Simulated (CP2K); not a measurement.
# A workflow on C2H6AlCl (AlMe2Cl)

Aim: a geometry optimisation (PM6), then a structure relaxation (PM6), then a structure relaxation (PM6), then a structure relaxation (PM6), then a structure relaxation (PM6), then a structure relaxation (PM6) of C2H6AlCl (AlMe2Cl). 

Program for the calculation: CP2K 2026.2.

4 further runs of the same task are left out: 1 that didn't finish, 3 set aside as unsound or not needed.

## Step 1: The system as given

C2H6AlCl: 10 atoms, total charge 0, spin state singlet. As SMILES, `[CH3][Al]([CH3])[Cl]`. The run starts from this shape.

Bond lengths: Al1–C2 1.994 Å, Al1–C6 1.994 Å, Al1–Cl10 2.038 Å, C2–H3 1.094 Å, C2–H4 1.093 Å, C2–H5 1.095 Å, C6–H7 1.093 Å, C6–H8 1.093 Å, C6–H9 1.095 Å. Some angles: C2–Al1–C6 124.0°, C2–Al1–Cl10 118.0°, C6–Al1–Cl10 117.9°, Al1–C2–H3 112.2°, Al1–C2–H4 112.4°, Al1–C2–H5 111.9°, Al1–C6–H7 112.3°, Al1–C6–H8 112.4°, Al1–C6–H9 111.7°, H3–C2–H4 105.9°.

## Step 2: A geometry optimisation at PM6 (held atoms (9, 6), held value 1.0952 angstrom, restraint k 0.5 a.u.) (run 1)

calc.inp

```
&FORCE_EVAL
 METHOD Quickstep
 &DFT
  ! Quickstep
  &QS
   METHOD PM6
   EPS_DEFAULT 1.0E-10
   &SE
    &COULOMB
     CUTOFF [angstrom] 50
     RC_RANGE [angstrom] 0
    &END COULOMB
    &EXCHANGE
     CUTOFF [angstrom] 50
     RC_RANGE [angstrom] 0
    &END EXCHANGE
   &END SE
  &END QS
  &POISSON
   PERIODIC NONE
   POISSON_SOLVER ANALYTIC
  &END POISSON
  ! SCF settings
  &SCF
   SCF_GUESS ATOMIC
   EPS_SCF 1.0E-06
   MAX_SCF 150
   ADDED_MOS 8
   &DIAGONALIZATION
    ALGORITHM STANDARD
   &END DIAGONALIZATION
   &MIXING
    METHOD DIRECT_P_MIXING
    ALPHA 0.4
   &END MIXING
  &END SCF
  &PRINT
   &MOMENTS
    PERIODIC F
    REFERENCE COM
    MAX_MOMENT 1
   &END MOMENTS
   &MULLIKEN OFF
   &END MULLIKEN
   &HIRSHFELD OFF
   &END HIRSHFELD
  &END PRINT
 &END DFT
 ! atoms, cell and kinds
 &SUBSYS
  &CELL
   ABC 12.6 12.1 9.8
   PERIODIC NONE
  &END CELL
  &COORD
   Al    -0.333997    -0.571061    -0.003239
   C      1.658223    -0.653421    -0.001159
   H      2.088753    -0.215281     0.903731
   H      2.098023    -0.103841    -0.837809
   H      2.024543    -1.683281    -0.063329
   C     -1.381047     1.125559     0.003331
   H     -1.243387     1.701469    -0.915809
   H     -1.091027     1.791049     0.820571
   H     -2.455350     0.938120     0.104340
   Cl    -1.364807    -2.329321    -0.010609
  &END COORD
  &TOPOLOGY
   &CENTER_COORDINATES
   &END CENTER_COORDINATES
  &END TOPOLOGY
  &COLVAR
   &DISTANCE
    ATOMS 9 6
   &END DISTANCE
  &END COLVAR
 &END SUBSYS
&END FORCE_EVAL
&MOTION
 &GEO_OPT
  OPTIMIZER LBFGS
  MAX_ITER 100
  MAX_FORCE 0.001
  RMS_FORCE 6.7E-04
 &END GEO_OPT
 &CONSTRAINT
  &COLLECTIVE
   COLVAR 1
   INTERMOLECULAR T
   TARGET [angstrom] 1.0952
   &RESTRAINT
    K 0.5
   &END RESTRAINT
  &END COLLECTIVE
 &END CONSTRAINT
 &PRINT
  &TRAJECTORY
   &EACH
    GEO_OPT 1
   &END EACH
  &END TRAJECTORY
  &FORCES ON
   &EACH
    GEO_OPT 1
   &END EACH
  &END FORCES
  &RESTART OFF
  &END RESTART
  &RESTART_HISTORY OFF
  &END RESTART_HISTORY
 &END PRINT
&END MOTION
&GLOBAL
 PROJECT_NAME calc
 RUN_TYPE GEO_OPT
 PRINT_LEVEL LOW
&END GLOBAL
```

Started as:

```console
OMP_NUM_THREADS=1 cp2k.psmp calc.inp > calc.out
```

What it wrote:

```text
CP2K| version string:                                       CP2K version 2026.2
[...]
 GLOBAL| Method name                                                        CP2K
[...]
 GLOBAL| Run type                                                        GEO_OPT
[...]
                             - Atoms:                                         10
[...]
                             - Spherical basis functions:                     32
[...]
 Number of electrons:                                                         24
[...]
     1 P_Mix/Diag. 0.40E+00    0.0     0.80335574       -17.5329154143 -1.75E+01
[...]
  *** SCF run converged in    15 steps ***
[...]
 ENERGY| Total FORCE_EVAL ( QS ) energy [hartree]            -23.324760548502514
[...]
 OPT| Step number                                                              1
[...]
 OPT| Total energy [hartree]                                      -23.3290541800
[...]
 OPT| Step number                                                             10
[...]
 OPT| Total energy [hartree]                                      -23.3319431449
[...]
 OPT| Step number                                                             11
[...]
 OPT| Total energy [hartree]                                      -23.3319477147
[...]
 ***                    GEOMETRY OPTIMIZATION COMPLETED                      ***
[...]
     9 DIIS/Diag.  0.28E-06    0.0     0.00000069       -23.3319477895 -1.90E-11
  *** SCF run converged in     9 steps ***
  Core-core repulsion energy [eV]:                           1208.77277004697635
  Core Hamiltonian energy [eV]:                             -1031.44071061094087
  Two-electron integral energy [eV]:                        -1624.45329371329694
  Electronic energy [eV]:                                   -1843.66735746758945
  Total energy [eV]:                                         -634.89458742061299
  Atomic reference energy [eV]:                               631.93756730829284
  Heat of formation [kcal/mol]:                               -68.19050914276903
[...]
 SE_DIPOLE| Moment [Debye]         -1.47797183      -2.51594533      -0.00734436
 SE_DIPOLE| Derivative [a.u.]       0.00000000       0.00000000       0.00000000
 ENERGY| Total FORCE_EVAL ( QS ) energy [hartree]            -23.331947714747802
[...]
```

Run time: 0.82 s. Hardware: 1 thread of Arm Neoverse N1, shared host; peak memory 0.14 GiB.

Step by step:

```csv
step,energy from the first frame kept (eV)
1,0.0000
2,-0.0166
3,-0.0465
4,-0.0710
5,-0.0752
6,-0.0770
7,-0.0772
8,-0.0778
9,-0.0784
10,-0.0786
11,-0.0787
12,-0.0787
```

After the run. Bond lengths: Al1–C2 1.931 Å, Al1–C6 1.932 Å, Al1–Cl10 2.101 Å, C2–H3 1.093 Å, C2–H4 1.093 Å, C2–H5 1.093 Å, C6–H7 1.093 Å, C6–H8 1.092 Å, C6–H9 1.095 Å. Some angles: C2–Al1–C6 127.7°, C2–Al1–Cl10 116.2°, C6–Al1–Cl10 116.1°, Al1–C2–H3 109.9°, Al1–C2–H4 110.0°, Al1–C2–H5 109.6°, Al1–C6–H7 109.9°, Al1–C6–H8 110.1°, Al1–C6–H9 109.6°, H3–C2–H4 108.9°.

## Step 3: A geometry optimisation at PM6 (held atoms (9, 6), held value 1.369 angstrom, restraint k 0.5 a.u.) (run 2)

job.inp

```
&GLOBAL
  PROJECT job
  RUN_TYPE GEO_OPT
  PRINT_LEVEL LOW
&END GLOBAL
&FORCE_EVAL
  METHOD QS
  &DFT
    ! Quickstep
    &QS
      METHOD PM6
      EPS_DEFAULT 1.0E-10
      &SE
        &COULOMB
          CUTOFF [angstrom] 50
          RC_RANGE [angstrom] 0
        &END COULOMB
        &EXCHANGE
          CUTOFF [angstrom] 50
          RC_RANGE [angstrom] 0
        &END EXCHANGE
      &END SE
    &END QS
    ! isolated system
    &POISSON
      PERIODIC NONE
      POISSON_SOLVER ANALYTIC
    &END POISSON
    &SCF
      SCF_GUESS ATOMIC
      EPS_SCF 1.0E-06
      MAX_SCF 150
      ADDED_MOS 8
      &DIAGONALIZATION
        ALGORITHM STANDARD
      &END DIAGONALIZATION
      &MIXING
        METHOD DIRECT_P_MIXING
        ALPHA 0.4
      &END MIXING
    &END SCF
    &PRINT
      &MOMENTS
        PERIODIC F
        REFERENCE COM
        MAX_MOMENT 1
      &END MOMENTS
      &MULLIKEN OFF
      &END MULLIKEN
      &HIRSHFELD OFF
      &END HIRSHFELD
    &END PRINT
  &END DFT
  &SUBSYS
    ! vacuum box
    &CELL
      ABC 12.8 12.1 9.8
      PERIODIC NONE
    &END CELL
    &COORD
      Al    -0.065421    -0.524202    -0.028492
      C      1.926799    -0.606562    -0.026412
      H      2.357329    -0.168422     0.878478
      H      2.366599    -0.056982    -0.863062
      H      2.293119    -1.636422    -0.088582
      C     -1.112471     1.172418    -0.021922
      H     -0.974811     1.748328    -0.941062
      H     -0.822451     1.837908     0.795318
      H     -2.455350     0.938120     0.104340
      Cl    -1.096231    -2.282462    -0.035862
    &END COORD
    &TOPOLOGY
      &CENTER_COORDINATES
      &END CENTER_COORDINATES
    &END TOPOLOGY
    &COLVAR
      &DISTANCE
        ATOMS 9 6
      &END DISTANCE
    &END COLVAR
  &END SUBSYS
&END FORCE_EVAL
&MOTION
  &GEO_OPT
    OPTIMIZER LBFGS
    MAX_ITER 100
    MAX_FORCE 0.001
    RMS_FORCE 6.7E-04
  &END GEO_OPT
  &CONSTRAINT
    &COLLECTIVE
      COLVAR 1
      INTERMOLECULAR T
      TARGET [angstrom] 1.3690
      &RESTRAINT
        K 0.5
      &END RESTRAINT
    &END COLLECTIVE
  &END CONSTRAINT
  ! extra output
  &PRINT
    &TRAJECTORY
      &EACH
        GEO_OPT 1
      &END EACH
    &END TRAJECTORY
    &FORCES ON
      &EACH
        GEO_OPT 1
      &END EACH
    &END FORCES
    &RESTART OFF
    &END RESTART
    &RESTART_HISTORY OFF
    &END RESTART_HISTORY
  &END PRINT
&END MOTION
```

Started as:

```console
OMP_NUM_THREADS=1 cp2k.psmp job.inp > job.out
```

What it wrote:

```text
CP2K| version string:                                       CP2K version 2026.2
[...]
 GLOBAL| Method name                                                        CP2K
[...]
 GLOBAL| Run type                                                        GEO_OPT
[...]
                             - Atoms:                                         10
[...]
                             - Spherical basis functions:                     32
[...]
 Number of electrons:                                                         24
[...]
     1 P_Mix/Diag. 0.40E+00    0.0     0.82545416       -17.6409871876 -1.76E+01
[...]
  *** SCF run converged in    16 steps ***
[...]
 ENERGY| Total FORCE_EVAL ( QS ) energy [hartree]            -23.295183273822040
[...]
 OPT| Step number                                                              1
[...]
 OPT| Total energy [hartree]                                      -23.3007565401
[...]
 OPT| Step number                                                             14
[...]
 OPT| Total energy [hartree]                                      -23.3082392937
[...]
 OPT| Step number                                                             15
[...]
 OPT| Total energy [hartree]                                      -23.3082426488
[...]
 ***                    GEOMETRY OPTIMIZATION COMPLETED                      ***
[...]
     8 DIIS/Diag.  0.27E-06    0.0     0.00000084       -23.3116891828 -2.84E-11
  *** SCF run converged in     8 steps ***
  Core-core repulsion energy [eV]:                           1202.19139973139750
  Core Hamiltonian energy [eV]:                             -1029.22423993732036
  Two-electron integral energy [eV]:                        -1614.62096498478195
  Electronic energy [eV]:                                   -1836.53472242971111
  Total energy [eV]:                                         -634.34332269831373
  Atomic reference energy [eV]:                               631.93756730829284
  Heat of formation [kcal/mol]:                               -55.47804163894148
[...]
 SE_DIPOLE| Moment [Debye]         -1.03435264      -2.49940206      -0.04387501
 SE_DIPOLE| Derivative [a.u.]       0.00000000       0.00000000       0.00000000
 ENERGY| Total FORCE_EVAL ( QS ) energy [hartree]            -23.308242648779565
[...]
```

Wall time 0.97 s (1 thread of Arm Neoverse N1, shared host); peak memory 0.14 GiB.

Step by step:

```csv
step,energy from the first frame kept (eV)
1,0.0000
2,-0.0445
3,-0.1210
4,-0.1437
5,-0.1837
6,-0.1908
7,-0.1960
8,-0.1972
9,-0.1986
10,-0.1995
11,-0.2011
12,-0.2029
13,-0.2031
14,-0.2036
15,-0.2037
16,-0.2037
```

After the run. Bond lengths: Al1–C2 1.932 Å, Al1–C6 1.917 Å, Al1–Cl10 2.100 Å, C2–H3 1.092 Å, C2–H4 1.092 Å, C2–H5 1.093 Å, C6–H7 1.083 Å, C6–H8 1.083 Å. Some angles: C2–Al1–C6 127.1°, C2–Al1–Cl10 115.8°, C6–Al1–Cl10 117.1°, Al1–C2–H3 109.7°, Al1–C2–H4 109.7°, Al1–C2–H5 109.9°, Al1–C6–H7 111.8°, Al1–C6–H8 112.1°, H3–C2–H4 108.8°, H3–C2–H5 109.3°. A long bond or contact: C6–H9 1.325 Å.

## Step 4: A structure relaxation at PM6 (held atoms (9, 6), held value 1.6428 angstrom, restraint k 0.5 a.u.) (run 3)

run.inp

```
&GLOBAL
  PROJECT_NAME run
  RUN_TYPE GEO_OPT
  PRINT_LEVEL LOW
&END GLOBAL
&FORCE_EVAL
  METHOD QUICKSTEP
  &DFT
    &QS
      METHOD PM6
      EPS_DEFAULT 1.0E-10
      &SE
        &COULOMB
          CUTOFF [angstrom] 50
          RC_RANGE [angstrom] 0
        &END COULOMB
        &EXCHANGE
          CUTOFF [angstrom] 50
          RC_RANGE [angstrom] 0
        &END EXCHANGE
      &END SE
    &END QS
    &POISSON
      PERIODIC NONE
      POISSON_SOLVER ANALYTIC
    &END POISSON
    &SCF
      SCF_GUESS ATOMIC
      EPS_SCF 1.0E-06
      MAX_SCF 150
      ADDED_MOS 8
      &DIAGONALIZATION
        ALGORITHM STANDARD
      &END DIAGONALIZATION
      &MIXING
        METHOD DIRECT_P_MIXING
        ALPHA 0.4
      &END MIXING
    &END SCF
    &PRINT
      &MOMENTS
        PERIODIC F
        REFERENCE COM
        MAX_MOMENT 1
      &END MOMENTS
      &MULLIKEN OFF
      &END MULLIKEN
      &HIRSHFELD OFF
      &END HIRSHFELD
    &END PRINT
  &END DFT
  &SUBSYS
    &CELL
      ABC 13.1 12.1 9.8
      PERIODIC NONE
    &END CELL
    &COORD
      Al     0.203154    -0.477342    -0.053744
      C      2.195374    -0.559702    -0.051664
      H      2.625904    -0.121562     0.853226
      H      2.635174    -0.010122    -0.888314
      H      2.561694    -1.589562    -0.113834
      C     -0.843896     1.219278    -0.047174
      H     -0.706236     1.795188    -0.966314
      H     -0.553876     1.884768     0.770066
      H     -2.455350     0.938120     0.104340
      Cl    -0.827656    -2.235602    -0.061114
    &END COORD
    &TOPOLOGY
      &CENTER_COORDINATES
      &END CENTER_COORDINATES
    &END TOPOLOGY
    &COLVAR
      &DISTANCE
        ATOMS 9 6
      &END DISTANCE
    &END COLVAR
  &END SUBSYS
&END FORCE_EVAL
&MOTION
  &GEO_OPT
    OPTIMIZER LBFGS
    MAX_ITER 100
    MAX_FORCE 0.001
    RMS_FORCE 6.7E-04
  &END GEO_OPT
  &CONSTRAINT
    &COLLECTIVE
      COLVAR 1
      INTERMOLECULAR T
      TARGET [angstrom] 1.6428
      &RESTRAINT
        K 0.5
      &END RESTRAINT
    &END COLLECTIVE
  &END CONSTRAINT
  &PRINT
    &TRAJECTORY
      &EACH
        GEO_OPT 1
      &END EACH
    &END TRAJECTORY
    &FORCES ON
      &EACH
        GEO_OPT 1
      &END EACH
    &END FORCES
    &RESTART OFF
    &END RESTART
    &RESTART_HISTORY OFF
    &END RESTART_HISTORY
  &END PRINT
&END MOTION
```

Started as:

```console
OMP_NUM_THREADS=1 cp2k.psmp -i run.inp -o run.out
```

What it wrote:

```text
CP2K| version string:                                       CP2K version 2026.2
[...]
 GLOBAL| Method name                                                        CP2K
[...]
 GLOBAL| Run type                                                        GEO_OPT
[...]
                             - Atoms:                                         10
[...]
                             - Spherical basis functions:                     32
[...]
 Number of electrons:                                                         24
[...]
     1 P_Mix/Diag. 0.40E+00    0.0     0.82051212       -17.6957184338 -1.77E+01
[...]
  *** SCF run converged in    16 steps ***
[...]
 ENERGY| Total FORCE_EVAL ( QS ) energy [hartree]            -23.235786361740054
[...]
 OPT| Step number                                                              1
[...]
 OPT| Total energy [hartree]                                      -23.2439598804
[...]
 OPT| Step number                                                             24
[...]
 OPT| Total energy [hartree]                                      -23.2552253051
[...]
 OPT| Step number                                                             25
[...]
 OPT| Total energy [hartree]                                      -23.2552323168
[...]
 ***                    GEOMETRY OPTIMIZATION COMPLETED                      ***
[...]
     8 DIIS/Diag.  0.39E-06    0.0     0.00000082       -23.2617456369 -9.87E-11
  *** SCF run converged in     8 steps ***
  Core-core repulsion energy [eV]:                           1197.20392300891285
  Core Hamiltonian energy [eV]:                             -1027.12948444451808
  Two-electron integral energy [eV]:                        -1606.11745652590866
  Electronic energy [eV]:                                   -1830.18821270747230
  Total energy [eV]:                                         -632.98428969855945
  Atomic reference energy [eV]:                               631.93756730829284
  Heat of formation [kcal/mol]:                               -24.13799365991254
[...]
 SE_DIPOLE| Moment [Debye]         -0.83387945      -2.38772965      -0.06753986
 SE_DIPOLE| Derivative [a.u.]       0.00000000       0.00000000       0.00000000
 ENERGY| Total FORCE_EVAL ( QS ) energy [hartree]            -23.255232316831432
[...]
```

Run time: 1.2 s. Hardware: 1 thread of Arm Neoverse N1, shared host; peak memory 0.14 GiB.

The path in brief:

```csv
step,energy from the first frame kept (eV)
1,0.0000
3,-0.1750
5,-0.2483
7,-0.2736
9,-0.2779
11,-0.2921
13,-0.2973
15,-0.2990
17,-0.3009
19,-0.3032
21,-0.3055
23,-0.3063
25,-0.3067
26,-0.3067
```

After the run. Bond lengths: Al1–C2 1.932 Å, Al1–C6 1.905 Å, Al1–Cl10 2.104 Å, C2–H3 1.092 Å, C2–H4 1.092 Å, C2–H5 1.092 Å, C6–H7 1.074 Å, C6–H8 1.074 Å. Some angles: C2–Al1–C6 128.8°, C2–Al1–Cl10 116.4°, C6–Al1–Cl10 114.8°, Al1–C2–H3 109.4°, Al1–C2–H4 109.5°, Al1–C2–H5 110.4°, Al1–C6–H7 114.8°, Al1–C6–H8 114.8°, H3–C2–H4 109.0°, H3–C2–H5 109.2°. A long bond or contact: C6–H9 1.582 Å.

## Step 5: A structure relaxation at PM6 (held atoms (9, 6), held value 1.9166 angstrom, restraint k 0.5 a.u.) (run 4)

calc.inp

```
&GLOBAL
   PROJECT calc
   RUN_TYPE GEO_OPT
   PRINT_LEVEL LOW
&END GLOBAL
&FORCE_EVAL
   METHOD Quickstep
   &DFT
      &QS
         METHOD PM6
         EPS_DEFAULT 1.0E-10
         &SE
            &COULOMB
               CUTOFF [angstrom] 50
               RC_RANGE [angstrom] 0
            &END COULOMB
            &EXCHANGE
               CUTOFF [angstrom] 50
               RC_RANGE [angstrom] 0
            &END EXCHANGE
         &END SE
      &END QS
      &POISSON
         PERIODIC NONE
         POISSON_SOLVER ANALYTIC
      &END POISSON
      &SCF
         SCF_GUESS ATOMIC
         EPS_SCF 1.0E-06
         MAX_SCF 150
         ADDED_MOS 8
         &DIAGONALIZATION
            ALGORITHM STANDARD
         &END DIAGONALIZATION
         &MIXING
            METHOD DIRECT_P_MIXING
            ALPHA 0.4
         &END MIXING
      &END SCF
      &PRINT
         &MOMENTS
            PERIODIC F
            REFERENCE COM
            MAX_MOMENT 1
         &END MOMENTS
         &MULLIKEN OFF
         &END MULLIKEN
         &HIRSHFELD OFF
         &END HIRSHFELD
      &END PRINT
   &END DFT
   &SUBSYS
      &CELL
         ABC 13.4 12.1 9.8
         PERIODIC NONE
      &END CELL
      &COORD
         Al     0.471730    -0.430482    -0.078996
         C      2.463950    -0.512842    -0.076916
         H      2.894480    -0.074702     0.827974
         H      2.903750     0.036738    -0.913566
         H      2.830270    -1.542702    -0.139086
         C     -0.575320     1.266138    -0.072426
         H     -0.437660     1.842048    -0.991566
         H     -0.285300     1.931628     0.744814
         H     -2.455350     0.938120     0.104340
         Cl    -0.559080    -2.188742    -0.086366
      &END COORD
      &TOPOLOGY
         &CENTER_COORDINATES
         &END CENTER_COORDINATES
      &END TOPOLOGY
      &COLVAR
         &DISTANCE
            ATOMS 9 6
         &END DISTANCE
      &END COLVAR
   &END SUBSYS
&END FORCE_EVAL
&MOTION
   &GEO_OPT
      OPTIMIZER LBFGS
      MAX_ITER 100
      MAX_FORCE 0.001
      RMS_FORCE 6.7E-04
   &END GEO_OPT
   &CONSTRAINT
      &COLLECTIVE
         COLVAR 1
         INTERMOLECULAR T
         TARGET [angstrom] 1.9166
         &RESTRAINT
            K 0.5
         &END RESTRAINT
      &END COLLECTIVE
   &END CONSTRAINT
   &PRINT
      &TRAJECTORY
         &EACH
            GEO_OPT 1
         &END EACH
      &END TRAJECTORY
      &FORCES ON
         &EACH
            GEO_OPT 1
         &END EACH
      &END FORCES
      &RESTART OFF
      &END RESTART
      &RESTART_HISTORY OFF
      &END RESTART_HISTORY
   &END PRINT
&END MOTION
```

Started as:

```console
OMP_NUM_THREADS=1 cp2k.psmp -i calc.inp > calc.out 2>&1
```

What it wrote:

```text
CP2K| version string:                                       CP2K version 2026.2
[...]
 GLOBAL| Method name                                                        CP2K
[...]
 GLOBAL| Run type                                                        GEO_OPT
[...]
                             - Atoms:                                         10
[...]
                             - Spherical basis functions:                     32
[...]
 Number of electrons:                                                         24
[...]
     1 P_Mix/Diag. 0.40E+00    0.0     0.79620350       -17.7204725617 -1.77E+01
[...]
  *** SCF run converged in    16 steps ***
[...]
 ENERGY| Total FORCE_EVAL ( QS ) energy [hartree]            -23.174133263859307
[...]
 OPT| Step number                                                              1
[...]
 OPT| Total energy [hartree]                                      -23.1816155534
[...]
 OPT| Step number                                                             34
[...]
 OPT| Total energy [hartree]                                      -23.1967605628
[...]
 OPT| Step number                                                             35
[...]
 OPT| Total energy [hartree]                                      -23.1967617928
[...]
 ***                    GEOMETRY OPTIMIZATION COMPLETED                      ***
[...]
     8 DIIS/Diag.  0.78E-07    0.0     0.00000024       -23.2024820901 -3.15E-12
  *** SCF run converged in     8 steps ***
  Core-core repulsion energy [eV]:                           1193.16913690169213
  Core Hamiltonian energy [eV]:                             -1025.39236983744604
  Two-electron integral energy [eV]:                        -1598.29682728824150
  Electronic energy [eV]:                                   -1824.54078348156690
  Total energy [eV]:                                         -631.37164657987466
  Atomic reference energy [eV]:                               631.93756730829284
  Heat of formation [kcal/mol]:                                13.05044306073386
[...]
 SE_DIPOLE| Moment [Debye]         -0.59737355      -2.28579495      -0.11163221
 SE_DIPOLE| Derivative [a.u.]       0.00000000       0.00000000       0.00000000
 ENERGY| Total FORCE_EVAL ( QS ) energy [hartree]            -23.196761792750028
[...]
```

Run time: 1.5 s. Hardware: 1 thread of Arm Neoverse N1, shared host; peak memory 0.14 GiB.

The path in brief:

```csv
step,energy from the first frame kept (eV)
1,0.0000
3,-0.2065
5,-0.3003
7,-0.3372
9,-0.3421
11,-0.3744
13,-0.3858
15,-0.3923
17,-0.3975
19,-0.4041
21,-0.4072
23,-0.4097
25,-0.4104
27,-0.4110
29,-0.4113
31,-0.4117
33,-0.4121
35,-0.4121
36,-0.4121
```

After the run. Bond lengths: Al1–C2 1.933 Å, Al1–C6 1.897 Å, Al1–Cl10 2.110 Å, C2–H3 1.093 Å, C2–H4 1.093 Å, C2–H5 1.094 Å, C6–H7 1.068 Å, C6–H8 1.068 Å. Some angles: C2–Al1–C6 130.8°, C2–Al1–Cl10 115.1°, C6–Al1–Cl10 114.0°, Al1–C2–H3 109.7°, Al1–C2–H4 109.8°, Al1–C2–H5 109.9°, Al1–C6–H7 117.0°, Al1–C6–H8 117.1°, H3–C2–H4 108.8°, H3–C2–H5 109.3°. A long bond or contact: C6–H9 1.860 Å.

(Part 1 of 2 ends here.)
